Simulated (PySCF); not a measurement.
# C₆H₉N₃: a tour of settings, part 2 of 3

PySCF 2.14.0. Atoms count from 0. The steps go on from the part before.

## Step 4: Indirect couplings: BP86/3-21G

Job settings and geometry (Å):

```
{"job": {"kind": "j", "xc": "BP86", "basis": "3-21G", "scf": {"damp": 0.1}}, "charge": 0, "multiplicity": 1}
C     -2.075348    -1.194115    -0.842417
C     -1.492679     0.096640    -0.400233
N     -2.182742     1.226779    -0.356904
N     -1.327878     2.126156     0.079830
N     -0.117304     1.674476     0.330082
C     -0.175197     0.380113     0.037160
C      0.958354    -0.536172     0.163415
C      2.346454    -0.035144    -0.140451
C      1.958344    -0.323750     1.269838
H     -3.114187    -1.043861    -1.121537
H     -1.526749    -1.583760    -1.699271
H     -2.023247    -1.929068    -0.039654
H     -1.581964     3.092257     0.212555
H      0.721682    -1.557061    -0.109622
H      3.027908    -0.705951    -0.641302
H      2.438386     0.998732    -0.433786
H      1.788445     0.516050     1.924968
H      2.368962    -1.196002     1.755673
```

With the program's defaults for keys left out, this is: BP86/3-21G indirect spin-spin coupling, non-relativistic, gas phase.

Log:

```text
damping 0.10 in the first 6 cycles
final grid: 148576 points
cycle   1  E = -395.9550420784  dE =  1.355e+00  |g| = 5.578e-01  |ddm| = 4.733e+00
cycle   2  E = -395.8481674615  dE =  1.069e-01  |g| = 8.887e-01  |ddm| = 1.750e+00
cycle   3  E = -395.3135896068  dE =  5.346e-01  |g| = 1.666e+00  |ddm| = 2.878e+00
cycle   4  E = -390.0162770195  dE =  5.297e+00  |g| = 4.284e+00  |ddm| = 8.411e+00
cycle   5  E = -340.2494024269  dE =  4.977e+01  |g| = 9.410e+00  |ddm| = 3.322e+01
cycle   6  E = -203.0417619735  dE =  1.372e+02  |g| = 1.126e+01  |ddm| = 7.581e+01
cycle   7  E = -186.4920943134  dE =  1.655e+01  |g| = 1.123e+01  |ddm| = 9.161e+01
cycle   8  E = -283.1504968998  dE = -9.666e+01  |g| = 1.319e+01  |ddm| = 8.691e+01
cycle   9  E = -356.3914771905  dE = -7.324e+01  |g| = 7.582e+00  |ddm| = 7.851e+01
cycle  10  E = -341.9576056028  dE =  1.443e+01  |g| = 1.003e+01  |ddm| = 6.103e+01
cycle  11  E = -394.3031772317  dE = -5.235e+01  |g| = 2.456e+00  |ddm| = 3.807e+01
cycle  12  E = -395.3749122534  dE = -1.072e+00  |g| = 1.705e+00  |ddm| = 5.244e+00
cycle  13  E = -395.8128316163  dE = -4.379e-01  |g| = 9.800e-01  |ddm| = 2.844e+00
cycle  14  E = -396.0241570179  dE = -2.113e-01  |g| = 2.337e-01  |ddm| = 9.815e-01
cycle  15  E = -396.0335328881  dE = -9.376e-03  |g| = 1.485e-01  |ddm| = 4.131e-01
cycle  16  E = -396.0380006786  dE = -4.468e-03  |g| = 4.337e-02  |ddm| = 1.925e-01
cycle  17  E = -396.0384228418  dE = -4.222e-04  |g| = 1.555e-02  |ddm| = 6.125e-02
cycle  18  E = -396.0384705899  dE = -4.775e-05  |g| = 7.402e-03  |ddm| = 2.150e-02
cycle  19  E = -396.0384828681  dE = -1.228e-05  |g| = 1.117e-03  |ddm| = 8.637e-03
cycle  20  E = -396.0384831186  dE = -2.505e-07  |g| = 5.764e-04  |ddm| = 1.953e-03
cycle  21  E = -396.0384832309  dE = -1.123e-07  |g| = 1.164e-04  |ddm| = 8.583e-04
cycle  22  E = -396.0384832007  dE =  3.020e-08  |g| = 1.154e-04  |ddm| = 2.971e-04
cycle  23  E = -396.0384832342  dE = -3.355e-08  |g| = 2.298e-05  |ddm| = 1.715e-04
cycle  24  E = -396.0384832343  dE = -1.046e-10  |g| = 1.001e-05  |ddm| = 3.012e-05
converged SCF energy = -396.0384832343

Indirect spin-spin couplings (Hz)
  i      j    bonds     total        FC       PSO       DSO        SD
  0 C    9 H    1     99.245    97.382     1.085     0.778         -
  0 C   10 H    1     97.255    95.284     1.175     0.795         -
  0 C   11 H    1     97.251    95.281     1.175     0.795         -
  0 C   12 H    4     -0.315     0.014     0.141    -0.469         -
  0 C   13 H    4      0.276     0.085    -0.107     0.298         -
  1 C    9 H    2     -5.432    -5.390    -0.098     0.056         -
  1 C   10 H    2     -4.812    -4.859    -0.032     0.080         -
  1 C   11 H    2     -4.853    -4.904    -0.028     0.079         -
  1 C   12 H    3      4.493     5.211     0.075    -0.793         -
  1 C   13 H    3      1.449     1.471    -0.259     0.238         -
  1 C   15 H    4     -0.190    -0.099     0.045    -0.136         -
  1 C   16 H    4     -0.200    -0.107     0.047    -0.141         -
  2 N    9 H    3     -1.540    -1.630     0.179    -0.089         -
  2 N   10 H    3     -1.564    -1.735     0.056     0.115         -
  2 N   11 H    3     -1.504    -1.674     0.057     0.113         -
  2 N   12 H    2     -7.800    -8.732     0.700     0.232         -
  3 N    9 H    4      0.376     0.278    -0.027     0.125         -
  3 N   12 H    1    -81.013   -79.227    -1.224    -0.563         -
  4 N    9 H    4      0.205     0.015     0.040     0.150         -
  4 N   10 H    4      0.306     0.163     0.029     0.114         -
  4 N   11 H    4      0.311     0.167     0.030     0.114         -
  4 N   12 H    2     -8.077    -8.976     0.675     0.223         -
  4 N   13 H    3     -1.909    -2.114     0.039     0.165         -
  5 C    9 H    3      3.374     3.593     0.118    -0.338         -
  5 C   10 H    3      1.285     1.358    -0.161     0.088         -
  5 C   11 H    3      1.275     1.349    -0.155     0.081         -
  5 C   12 H    3      4.400     5.113     0.055    -0.768         -
  5 C   13 H    2     -0.694    -0.588    -0.229     0.123         -
  5 C   14 H    3      1.833     1.998     0.103    -0.268         -
  5 C   15 H    3      3.521     3.445    -0.167     0.243         -
  5 C   16 H    3      3.531     3.460    -0.170     0.241         -
  5 C   17 H    3      1.831     1.995     0.104    -0.269         -
  6 C    9 H    4     -0.174    -0.039     0.099    -0.233         -
  6 C   12 H    4     -0.366    -0.046     0.113    -0.433         -
  6 C   13 H    1    114.420   112.271     0.880     1.269         -
  6 C   14 H    2     -1.951    -1.911     0.158    -0.199         -
  6 C   15 H    2     -2.483    -2.461     0.136    -0.158         -
  6 C   16 H    2     -2.497    -2.475     0.135    -0.157         -
  6 C   17 H    2     -1.947    -1.905     0.158    -0.200         -
  7 C   10 H    5      0.243     0.264     0.009    -0.030         -
  7 C   12 H    5     -0.292    -0.132     0.104    -0.264         -
  7 C   13 H    2     -2.006    -1.979     0.196    -0.224         -
  7 C   14 H    1    112.488   110.683     0.890     0.915         -
  7 C   15 H    1    117.432   115.712     0.757     0.963         -
  7 C   16 H    2     -2.208    -2.066     0.128    -0.270         -
  7 C   17 H    2     -2.514    -2.347     0.153    -0.321         -
  8 C   11 H    5      0.240     0.264     0.012    -0.037         -
  8 C   12 H    5     -0.286    -0.126     0.104    -0.264         -
  8 C   13 H    2     -2.027    -1.999     0.195    -0.223         -
  8 C   14 H    2     -2.515    -2.348     0.153    -0.320         -
  8 C   15 H    2     -2.201    -2.059     0.128    -0.270         -
  8 C   16 H    1    117.401   115.680     0.757     0.963         -
  8 C   17 H    1    112.559   110.753     0.891     0.915         -
  9 H   10 H    2    -12.919   -11.620     1.074    -2.373         -
  9 H   11 H    2    -12.960   -11.667     1.077    -2.371         -
  9 H   12 H    5     -0.699     0.182     0.465    -1.346         -
  9 H   13 H    5     -0.505    -0.042     0.354    -0.817         -
  9 H   14 H    6     -0.439     0.031     0.349    -0.819         -
  9 H   15 H    6     -0.504     0.017     0.369    -0.890         -
  9 H   16 H    6     -0.510     0.018     0.374    -0.902         -
  9 H   17 H    6     -0.445     0.029     0.354    -0.828         -
 10 H   11 H    2    -13.705   -12.642     1.175    -2.238         -
 10 H   12 H    5     -1.192    -0.121     0.554    -1.625         -
 10 H   13 H    5      0.957     0.020    -0.755     1.693         -
 10 H   15 H    6     -0.262    -0.030     0.125    -0.358         -
 10 H   16 H    6     -0.492    -0.021     0.364    -0.834         -
 11 H   12 H    5     -1.208    -0.140     0.552    -1.620         -
 11 H   13 H    5      0.937     0.022    -0.740     1.655         -
 11 H   14 H    6     -0.153     0.099     0.209    -0.461         -
 11 H   15 H    6     -0.496    -0.023     0.364    -0.836         -
 11 H   16 H    6     -0.273    -0.030     0.135    -0.378         -
 12 H   13 H    5     -0.644     0.504     0.603    -1.751         -
 12 H   14 H    6     -0.714     0.012     0.456    -1.182         -
 12 H   15 H    6     -0.371     0.017     0.177    -0.565         -
 12 H   16 H    6     -0.370     0.017     0.178    -0.565         -
 12 H   17 H    6     -0.715     0.010     0.455    -1.180         -
 13 H   14 H    3      5.882     5.933     0.013    -0.065         -
 13 H   15 H    3      1.830     3.302     1.023    -2.495         -
 13 H   16 H    3      1.834     3.306     1.022    -2.494         -
 13 H   17 H    3      5.887     5.939     0.012    -0.064         -
 14 H   15 H    2     -7.685    -6.181     1.214    -2.717         -
 14 H   16 H    3      2.903     4.536     1.038    -2.671         -
 14 H   17 H    3      6.455     6.740     0.117    -0.401         -
 15 H   16 H    3      6.756     6.847    -0.036    -0.055         -
 15 H   17 H    3      2.902     4.534     1.038    -2.670         -
 16 H   17 H    2     -7.693    -6.191     1.214    -2.717         -
```

Wall time 24 s (1 thread of Arm Neoverse V1, shared host); peak memory 0.8 GiB.

The basis is not made for couplings: without tight functions at the nuclei these values are rough.

This run: J(C7,H15) 117.4 Hz, J(C6,H13) 114.4 Hz, J(C7,H14) 112.5 Hz (means over like pairs).

## Step 5: Spin-spin couplings: LC-wPBE/pcSseg-1

Same as in step 4 but for these lines:

```diff
@@ -1,2 +1,2 @@
-{"job": {"kind": "j", "xc": "BP86", "basis": "3-21G", "scf": {"damp": 0.1}}, "charge": 0, "multiplicity": 1}
+{"job": {"kind": "j", "xc": "LC-wPBE", "basis": "pcSseg-1", "scf": {"conv": 1e-08}}, "charge": 0, "multiplicity": 1}
 C     -2.075348    -1.194115    -0.842417
```

With the program's defaults for keys left out, this is: LC-wPBE/pcSseg-1 indirect spin-spin coupling, non-relativistic, gas phase.

Log:

```text
final grid: 148576 points
cycle   1  E = -397.8957919092  dE =  2.388e+00  |g| = 4.957e-01  |ddm| = 4.004e+00
cycle   2  E = -397.9251588544  dE = -2.937e-02  |g| = 4.431e-01  |ddm| = 7.382e-01
cycle   3  E = -397.9584304087  dE = -3.327e-02  |g| = 6.791e-02  |ddm| = 2.646e-01
cycle   4  E = -397.9594967011  dE = -1.066e-03  |g| = 2.732e-02  |ddm| = 1.177e-01
cycle   5  E = -397.9596665970  dE = -1.699e-04  |g| = 1.099e-02  |ddm| = 3.753e-02
cycle   6  E = -397.9597007447  dE = -3.415e-05  |g| = 2.714e-03  |ddm| = 1.651e-02
cycle   7  E = -397.9597044061  dE = -3.661e-06  |g| = 1.214e-03  |ddm| = 5.508e-03
cycle   8  E = -397.9597053540  dE = -9.479e-07  |g| = 3.978e-04  |ddm| = 2.729e-03
cycle   9  E = -397.9597054766  dE = -1.226e-07  |g| = 1.472e-04  |ddm| = 1.008e-03
cycle  10  E = -397.9597054873  dE = -1.065e-08  |g| = 7.744e-05  |ddm| = 3.222e-04
cycle  11  E = -397.9597054893  dE = -2.022e-09  |g| = 2.486e-05  |ddm| = 1.512e-04
converged SCF energy = -397.9597054893

Indirect spin-spin couplings (Hz)
  i      j    bonds     total        FC       PSO       DSO        SD
  0 C    9 H    1    139.645   137.767     1.184     0.694         -
  0 C   10 H    1    136.216   134.170     1.340     0.705         -
  0 C   11 H    1    136.235   134.190     1.341     0.704         -
  0 C   12 H    4      0.216     0.322     0.375    -0.481         -
  1 C    9 H    2     -7.386    -7.249    -0.171     0.035         -
  1 C   10 H    2     -7.655    -7.638    -0.084     0.067         -
  1 C   11 H    2     -7.764    -7.751    -0.079     0.066         -
  1 C   12 H    3      6.227     6.434     0.621    -0.828         -
  1 C   13 H    3      1.514     1.684    -0.408     0.238         -
  1 C   15 H    4     -0.182    -0.160     0.115    -0.137         -
  1 C   16 H    4     -0.192    -0.168     0.119    -0.142         -
  2 N    9 H    3     -1.821    -2.028     0.301    -0.094         -
  2 N   10 H    3     -2.579    -2.697    -0.002     0.120         -
  2 N   11 H    3     -2.513    -2.632     0.001     0.118         -
  2 N   12 H    2     -8.769    -9.754     0.721     0.264         -
  3 N    9 H    4      0.319     0.267    -0.077     0.129         -
  3 N   10 H    4     -0.303    -0.356    -0.087     0.139         -
  3 N   11 H    4     -0.310    -0.362    -0.087     0.139         -
  3 N   12 H    1   -110.211  -108.763    -0.952    -0.496         -
  4 N    9 H    4      0.170     0.075    -0.065     0.159         -
  4 N   10 H    4      0.750     0.695    -0.066     0.122         -
  4 N   11 H    4      0.768     0.713    -0.066     0.122         -
  4 N   12 H    2     -9.162   -10.111     0.694     0.255         -
  4 N   13 H    3     -2.511    -2.647    -0.036     0.172         -
  4 N   15 H    4      0.383     0.380     0.190    -0.187         -
  4 N   16 H    4      0.391     0.387     0.193    -0.190         -
  5 C    9 H    3      4.710     4.750     0.305    -0.345         -
  5 C   10 H    3      2.363     2.484    -0.209     0.088         -
  5 C   11 H    3      2.381     2.499    -0.199     0.081         -
  5 C   12 H    3      6.017     6.232     0.588    -0.803         -
  5 C   13 H    2      0.118     0.346    -0.339     0.111         -
  5 C   14 H    3      2.141     2.202     0.213    -0.275         -
  5 C   15 H    3      4.460     4.515    -0.295     0.239         -
  5 C   16 H    3      4.443     4.505    -0.299     0.237         -
  5 C   17 H    3      2.127     2.189     0.214    -0.276         -
  6 C   10 H    4     -0.327    -0.351    -0.170     0.193         -
  6 C   11 H    4     -0.352    -0.373    -0.163     0.184         -
  6 C   12 H    4      0.179     0.286     0.335    -0.443         -
  6 C   13 H    1    157.150   155.265     0.708     1.177         -
  6 C   14 H    2     -2.382    -2.442     0.282    -0.223         -
  6 C   15 H    2     -2.987    -3.089     0.283    -0.181         -
  6 C   16 H    2     -3.008    -3.110     0.282    -0.180         -
  6 C   17 H    2     -2.360    -2.419     0.282    -0.224         -
  7 C   10 H    5      0.376     0.395     0.011    -0.030         -
  7 C   11 H    5      0.297     0.334     0.111    -0.148         -
  7 C   12 H    5     -0.251    -0.229     0.248    -0.271         -
  7 C   13 H    2     -2.752    -2.815     0.317    -0.255         -
  7 C   14 H    1    160.550   158.856     0.862     0.833         -
  7 C   15 H    1    164.368   162.808     0.669     0.891         -
  7 C   16 H    2     -2.965    -2.942     0.278    -0.302         -
  7 C   17 H    2     -3.237    -3.210     0.328    -0.354         -
  8 C   10 H    5      0.273     0.310     0.109    -0.146         -
  8 C   11 H    5      0.374     0.394     0.017    -0.038         -
  8 C   12 H    5     -0.243    -0.220     0.248    -0.270         -
  8 C   13 H    2     -2.777    -2.838     0.315    -0.254         -
  8 C   14 H    2     -3.240    -3.214     0.328    -0.354         -
  8 C   15 H    2     -2.956    -2.934     0.279    -0.302         -
  8 C   16 H    1    164.352   162.791     0.670     0.891         -
  8 C   17 H    1    160.610   158.915     0.862     0.833         -
  9 H   10 H    2    -15.058   -14.898     2.443    -2.603         -
  9 H   11 H    2    -15.111   -14.952     2.442    -2.601         -
  9 H   13 H    5     -0.189    -0.095     0.750    -0.844         -
 10 H   11 H    2    -16.571   -16.487     2.396    -2.479         -
 10 H   12 H    5     -0.640    -0.364     1.389    -1.665         -
 10 H   13 H    5      0.201    -0.060    -1.445     1.706         -
 10 H   16 H    6     -0.185    -0.043     0.705    -0.848         -
 11 H   12 H    5     -0.661    -0.387     1.385    -1.659         -
 11 H   13 H    5      0.199    -0.055    -1.414     1.668         -
 11 H   15 H    6     -0.189    -0.046     0.707    -0.851         -
 12 H   14 H    6     -0.164     0.019     1.026    -1.209         -
 12 H   17 H    6     -0.167     0.016     1.025    -1.208         -
 13 H   14 H    3      6.543     6.563     0.100    -0.121         -
 13 H   15 H    3      3.229     3.551     2.257    -2.579         -
 13 H   16 H    3      3.232     3.554     2.256    -2.578         -
 13 H   17 H    3      6.560     6.580     0.100    -0.120         -
 14 H   15 H    2     -7.843    -7.693     2.788    -2.939         -
 14 H   16 H    3      4.487     4.865     2.378    -2.756         -
 14 H   17 H    3      7.262     7.355     0.368    -0.461         -
 15 H   16 H    3      7.417     7.453     0.073    -0.109         -
 15 H   17 H    3      4.489     4.867     2.377    -2.755         -
 16 H   17 H    2     -7.855    -7.704     2.788    -2.938         -
```

Wall time 54 s (1 thread of Arm Neoverse V1, shared host); peak memory 1.1 GiB.

The basis is not made for couplings: without tight functions at the nuclei these values are rough.

Key values: J(C7,H15) 164.4 Hz, J(C7,H14) 160.6 Hz, J(C6,H13) 157.2 Hz (means over like pairs).

[end of part 2 of 3]
